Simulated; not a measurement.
**revPBE/cc-pVTZ run of CSe (SMILES [C][Se])**

Aim: the electronic atomisation energy of CSe at revPBE/cc-pVTZ, from 3 runs. 

The calculation is run with an electronic-structure code.

34 further runs of the same task are left out: 34 set aside as unsound or not needed.

### 1 The molecule

The species is CSe (2 atoms), meant as a singlet with charge 0. SMILES: `[C][Se]`. The shape is that of a PBE0-D4/def2-TZVP optimisation.

Bond lengths: C1–Se2 1.671 Å.

### 2 A single-point energy at revPBE/cc-pVTZ

Input file input.yaml:

```yaml
crystal:
  periodic: [false, false, false]
  atoms:
    - {symbol: C, position_ang: [0.000000, 0.000000, -0.008520]}
    - {symbol: Se, position_ang: [-0.000000, -0.000000, 1.662780]}
basis:
  gaussian:
    orbitals: cc-pVTZ
magnetization:
  spin_polarized: false
hamiltonian:
  xc: {name: revPBE}
accuracy: high
output:
  orbitals: {seedname: orbitals}
```

Command:

```console
$ dft run input.yaml --threads 1 --pin off --max-ram 3480MiB --events-out events.jsonl --progress --plain --runs-dir runs
```

Standard output:

```text
Warning: RAYON_NUM_THREADS=1 ignored (pool sized by the plan → 1); use --threads N
Functional definition: revPBE
  name "revPBE"
  parameter kappa = 1.245
  parameter beta = 0.06672455060314922
  exchange = pbe_x(kappa = kappa, mu = beta*pi^2/3)
  correlation = pbe_c(beta = beta)
981 factors; integrals over basis functions are off by at most 4.7e-9 eV
mean field evaluation 1: about -66369.2004 eV, gradient 6.6e1 eV
mean field evaluation 2: about -66312.2205 eV, gradient 1.3e2 eV
mean field evaluation 4: about -66379.7231 eV, gradient 3.9e0 eV
mean field evaluation 8: about -66379.7582 eV, gradient 7.4e-2 eV
mean field evaluation 16: about -66379.7583 eV, gradient 5.5e-7 eV
mean field -66379.75825938 eV, -2439.4111222162 hartree, gradient 2.3e-8 eV, S^2 0.000000; 0 other end points of the search recorded, 0 dependent functions left out
reference -66379.75826182 eV, -2439.4111223057 hartree; 20, 20 occupied and 53, 53 virtual orbitals, 981 factors
Total energy: -66379.75826182 eV, -2439.4111223057 hartree
```

Wall time 2.6 s (1 thread of Arm Neoverse V1, shared host); peak memory 0.12 GiB.

### 3 The C atom at the same level

Input file molecule.yaml:

```yaml
crystal:
  periodic: [false, false, false]
  atoms:
    - {symbol: C, position_ang: [0.000000, 0.000000, 0.000000]}
basis:
  gaussian:
    orbitals: cc-pVTZ
magnetization:
  spin_polarized: true
  initial_magnetization: 2
accuracy: high
hamiltonian:
  xc: {name: revPBE}
```

Run the same way, it converges to -37.84439 Eh (log not shown).

### 4 The Se atom

Input file input.yaml:

```yaml
crystal:
  periodic: [false, false, false]
  atoms:
    - symbol: Se
      position_ang: [0.000000, 0.000000, 0.000000]
basis:
  gaussian:
    orbitals: cc-pVTZ
accuracy: high
magnetization:
  spin_polarized: true
  initial_magnetization: 2
hamiltonian:
  xc: {name: revPBE}
```

Run the same way, it converges to -2401.33542 Eh (log not shown).

### 5 What came out

Level: revPBE/cc-pVTZ.

| quantity | value |
| --- | --- |
| molecule: total energy | -2439.41112 Eh |
| molecule: HOMO energy | -7.00 eV |
| molecule: LUMO energy | -3.34 eV |
| molecule: HOMO–LUMO gap | 3.66 eV |
| C atom: total energy | -37.84439 Eh |
| C atom: ⟨S²⟩ | 2.003 |
| Se atom: total energy | -2401.33542 Eh |
| Se atom: ⟨S²⟩ | 2.003 |
| electronic atomisation energy | 6.294 eV |

In words: Taking the molecule apart into free atoms costs 6.29 eV (145 kcal/mol), before zero-point energy and without spin-orbit coupling.
